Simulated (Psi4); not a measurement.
# MoO3 (molybdenum trioxide) at B3LYP/def2-SVPD (core potential)

Aim: the vertical singlet–triplet gap of MoO3 (molybdenum trioxide) at B3LYP/def2-SVPD (core potential), from 2 runs. Input form: a Python script.

Program for the calculation: Psi4 1.11.

## Step 1: The structure to begin with

MoO3 has 4 atoms, charge 0, and is taken as a singlet. As SMILES, `[O]=[Mo](=[O])=[O]`. Geometry: relaxed at PBE0-D4/def2-TZVP.

Bond lengths: O1–Mo2 1.692 Å, Mo2–O3 1.692 Å, Mo2–O4 1.692 Å. Angles: O1–Mo2–O3 110.3°, O1–Mo2–O4 110.3°, O3–Mo2–O4 110.3°.

## Step 2: A single-point energy at B3LYP/def2-SVPD (core potential)

File moo3.xyz:

```xyz
4
MoO3
O     -0.968000    -0.149800     1.262500
Mo    -0.138100    -0.336500    -0.200300
O      1.507000    -0.607600     0.088800
O     -0.345200     1.033600    -1.171400
```

File job.py:

```python
import psi4

psi4.set_memory(1600000000)
psi4.set_num_threads(1)
psi4.set_output_file('psi4.out', False)

with open('moo3.xyz') as f:
    atoms = ''.join(f.readlines()[2:])
molecule = psi4.geometry('0 1\n' + atoms + 'symmetry c1')

psi4.set_options({
    'basis': 'def2-SVPD',
    'puream': True,
    'e_convergence': 1e-09,
    'd_convergence': 1e-08,
    'scf_type': 'pk',
    'dft_radial_points': 99,
    'dft_spherical_points': 590,
})

e, wfn = psi4.energy("B3LYP", molecule=molecule, return_wfn=True)
psi4.oeprop(wfn, "WIBERG_LOWDIN_INDICES", "QUADRUPOLE", "MULLIKEN_CHARGES")
print(f'total energy {e:.8f} hartree = {e * 27.211386:.5f} eV')
for k, v in sorted(psi4.core.scalar_variables().items()):
    print(f'{k:45s} {v:18.10f}')
```

The run is started by

```bash
$ python job.py
```

psi4.out:

```text
[...]
    !!!  WARNING: ECP capability is in beta. Please check occupations closely.  !!!
[...]
  Running in c1 symmetry.
[...]
  Nuclear repulsion =  141.662163783728460
[...]
  Multiplicity = 1
[...]
  Nalpha       = 19
  Nbeta        = 19
[...]
    Number of basis functions: 103
[...]
   @RKS iter   1:  -292.29895992779319    4.88828e-01   1.80299e-02 ADIIS/DIIS
[...]
   @RKS iter  15:  -293.78469958296535   -1.87583e-12   2.03652e-09 DIIS
[...]
    Orbital Energies [Eh]
    ---------------------
    Doubly Occupied:
       1A    -19.176682     2A    -19.176668     3A    -19.176643
       4A     -2.706480     5A     -1.715433     6A     -1.715421
       7A     -1.704573     8A     -0.931578     9A     -0.915343
      10A     -0.915327    11A     -0.455812    12A     -0.455807
      13A     -0.430221    14A     -0.430202    15A     -0.426458
      16A     -0.352917    17A     -0.336259    18A     -0.336258
      19A     -0.329430
[...]
  @RKS Final Energy:  -293.78469958296535
   => Energetics <=
    Nuclear Repulsion Energy =            141.6621637837284595
    One-Electron Energy =                -708.0685771466252163
    Two-Electron Energy =                 299.8061959563109440
    DFT Exchange-Correlation Energy =     -27.1844821763795679
    Empirical Dispersion Energy =           0.0000000000000000
    VV10 Nonlocal Energy =                  0.0000000000000000
    Total Energy =                       -293.7846995829653451
[...]
 Multipole Moments:
 ------------------------------------------------------------------------------------
     Multipole            Electronic (a.u.)      Nuclear  (a.u.)        Total (a.u.)
 ------------------------------------------------------------------------------------
 L = 1.  Multiply by 2.5417464519 to convert [e a0] to [Debye]
 Dipole X            :         -5.1290705            4.4055885           -0.7234820
 Dipole Y            :        -10.8441114            9.3146935           -1.5294179
 Dipole Z            :         -6.5857536            5.6567727           -0.9289809
 Magnitude           :                                                    1.9301686
 L = 2.  Multiply by 1.3450342976 to convert [e a0^2] to [Debye ang]
 Quadrupole XX       :       -127.6011639           96.5046717          -31.0964921
 Quadrupole XY       :         31.4276330          -28.8962710            2.5313620
[...]
  Mulliken Charges: (a.u.)
   Center  Symbol    Alpha    Beta     Spin     Total
       1     O     4.35234  4.35234  0.00000 -0.70468
       2    MO     5.94302  5.94302  0.00000  2.11397
       3     O     4.35235  4.35235  0.00000 -0.70469
       4     O     4.35230  4.35230  0.00000 -0.70460
   Total alpha = 19.00000, Total beta = 19.00000, Total charge = -0.00000
  Wiberg Bond Indices using Orthogonal Lowdin Orbitals:
[...]
```

On the terminal:

```text
total energy -293.78469958 hartree = -7994.28886 eV
CURRENT ENERGY                                   -293.7846995830
CURRENT REFERENCE ENERGY                         -293.7846995830
DD SOLVATION ENERGY                                 0.0000000000
DFT FUNCTIONAL TOTAL ENERGY                      -293.7846995830
DFT TOTAL ENERGY                                 -293.7846995830
DFT VV10 ENERGY                                     0.0000000000
DFT XC ENERGY                                     -27.1844821764
GRID ELECTRONS ALPHA                               19.0000001281
GRID ELECTRONS BETA                                19.0000001281
GRID ELECTRONS TOTAL                               38.0000002563
NUCLEAR REPULSION ENERGY                          141.6621637837
ONE-ELECTRON ENERGY                              -708.0685771466
PCM POLARIZATION ENERGY                             0.0000000000
PE ENERGY                                           0.0000000000
SCF ITERATION ENERGY                             -293.7846995830
SCF ITERATIONS                                     15.0000000000
SCF TOTAL ENERGY                                 -293.7846995830
TWO-ELECTRON ENERGY                               299.8061959563
XC GRID RADIAL POINTS                              99.0000000000
XC GRID SPHERICAL POINTS                          590.0000000000
XC GRID TOTAL POINTS                           225733.0000000000
```

Wall time 23 s (1 thread of Intel Xeon Platinum 8259CL at 2.50GHz (Skylake/Cascade Lake), shared host); peak memory 0.63 GiB.

## Step 3: The triplet, same level

moo3.xyz is that of step 2.

File calc.py:

```python
import psi4

psi4.set_memory(1600000000)
psi4.set_num_threads(1)
psi4.set_output_file('moo3.out', False)

with open('moo3.xyz') as f:
    atoms = ''.join(f.readlines()[2:])
geom = psi4.geometry('0 3\n' + atoms + 'symmetry c1')

psi4.set_options({
    'basis': 'def2-SVPD',
    'reference': 'uks',
    'puream': True,
    'e_convergence': 1e-09,
    'd_convergence': 1e-08,
    'scf_type': 'pk',
    'dft_radial_points': 99,
    'dft_spherical_points': 590,
    'maxiter': 100,
})

E = psi4.energy("b3lyp")
print('E =', round(E, 9))
for k, v in sorted(psi4.core.scalar_variables().items()):
    print(f'{k:45s} {v:18.10f}')
```

The run is started by

```bash
$ python calc.py
```

moo3.out:

```text
[...]
    !!!  WARNING: ECP capability is in beta. Please check occupations closely.  !!!
[...]
  Running in c1 symmetry.
[...]
  Nuclear repulsion =  141.662163783728460
[...]
  Multiplicity = 3
[...]
  Nalpha       = 20
  Nbeta        = 18
[...]
    Number of basis functions: 103
[...]
   @UKS iter   1:  -292.70636449662402    8.14238e-02   1.46702e-02 ADIIS/DIIS
[...]
   @UKS iter  33:  -293.70506391271687   -1.92131e-11   9.52262e-09 DIIS
[...]
   @S^2 Observed:                2.027852363E+00
[...]
    Orbital Energies [Eh]
    ---------------------
    Alpha Occupied:
       1A    -19.238755     2A    -19.238612     3A    -19.181319
       4A     -2.702070     5A     -1.721212     6A     -1.713843
       7A     -1.694024     8A     -0.993321     9A     -0.979733
      10A     -0.922999    11A     -0.514999    12A     -0.488988
      13A     -0.462064    14A     -0.456462    15A     -0.447285
      16A     -0.428134    17A     -0.381529    18A     -0.370584
      19A     -0.357623    20A     -0.252890
    Alpha Virtual:
      21A     -0.110819    22A     -0.105222    23A     -0.033631
      24A     -0.020455    25A     -0.013938    26A      0.019046
[...]
  @UKS Final Energy:  -293.70506391271687
   => Energetics <=
    Nuclear Repulsion Energy =            141.6621637837284595
    One-Electron Energy =                -707.2508582639205770
    Two-Electron Energy =                 299.0446479063666061
    DFT Exchange-Correlation Energy =     -27.1610173388914049
    Empirical Dispersion Energy =           0.0000000000000000
    VV10 Nonlocal Energy =                  0.0000000000000000
    Total Energy =                       -293.7050639127168665
[...]
 Multipole Moments:
 ------------------------------------------------------------------------------------
     Multipole            Electronic (a.u.)      Nuclear  (a.u.)        Total (a.u.)
 ------------------------------------------------------------------------------------
 L = 1.  Multiply by 2.5417464519 to convert [e a0] to [Debye]
 Dipole X            :         -4.4538036            4.4055885           -0.0482151
 Dipole Y            :         -9.9392060            9.3146935           -0.6245124
 Dipole Z            :         -6.3971465            5.6567727           -0.7403738
 Magnitude           :                                                    0.9697906
[...]
```

The script printed:

```text
E = -293.705063913
CURRENT ENERGY                                   -293.7050639127
CURRENT REFERENCE ENERGY                         -293.7050639127
DD SOLVATION ENERGY                                 0.0000000000
DFT FUNCTIONAL TOTAL ENERGY                      -293.7050639127
DFT TOTAL ENERGY                                 -293.7050639127
DFT VV10 ENERGY                                     0.0000000000
DFT XC ENERGY                                     -27.1610173389
GRID ELECTRONS ALPHA                               20.0000002328
GRID ELECTRONS BETA                                17.9999998537
GRID ELECTRONS TOTAL                               38.0000000865
NUCLEAR REPULSION ENERGY                          141.6621637837
ONE-ELECTRON ENERGY                              -707.2508582639
PCM POLARIZATION ENERGY                             0.0000000000
PE ENERGY                                           0.0000000000
SCF ITERATION ENERGY                             -293.7050639127
SCF ITERATIONS                                     33.0000000000
SCF TOTAL ENERGY                                 -293.7050639127
TWO-ELECTRON ENERGY                               299.0446479064
XC GRID RADIAL POINTS                              99.0000000000
XC GRID SPHERICAL POINTS                          590.0000000000
XC GRID TOTAL POINTS                           225733.0000000000
```

Run time: 78 s. Hardware: 1 thread of Intel Xeon Platinum 8259CL at 2.50GHz (Skylake/Cascade Lake), shared host; peak memory 0.63 GiB.

## Step 4: What came out

At B3LYP/def2-SVPD (core potential):

| quantity | value |
| --- | --- |
| singlet: total energy | -293.78470 Eh |
| singlet: dipole moment | 4.91 D |
| singlet: HOMO energy | -8.96 eV |
| singlet: LUMO energy | -5.18 eV |
| singlet: HOMO–LUMO gap | 3.79 eV |
| triplet: total energy | -293.70506 Eh |
| triplet: dipole moment | 2.46 D |
| triplet: HOMO energy (highest over α and β) | -6.88 eV |
| triplet: ⟨S²⟩ | 2.028 |
| vertical energy of the triplet above the singlet | 2.167 eV |

What this shows: At this shape the triplet lies 2.17 eV (209 kJ/mol) above the singlet. Mulliken charges (singlet) run from -0.70 on O3 to +2.11 on Mo2; in a basis this large or diffuse they mean little.
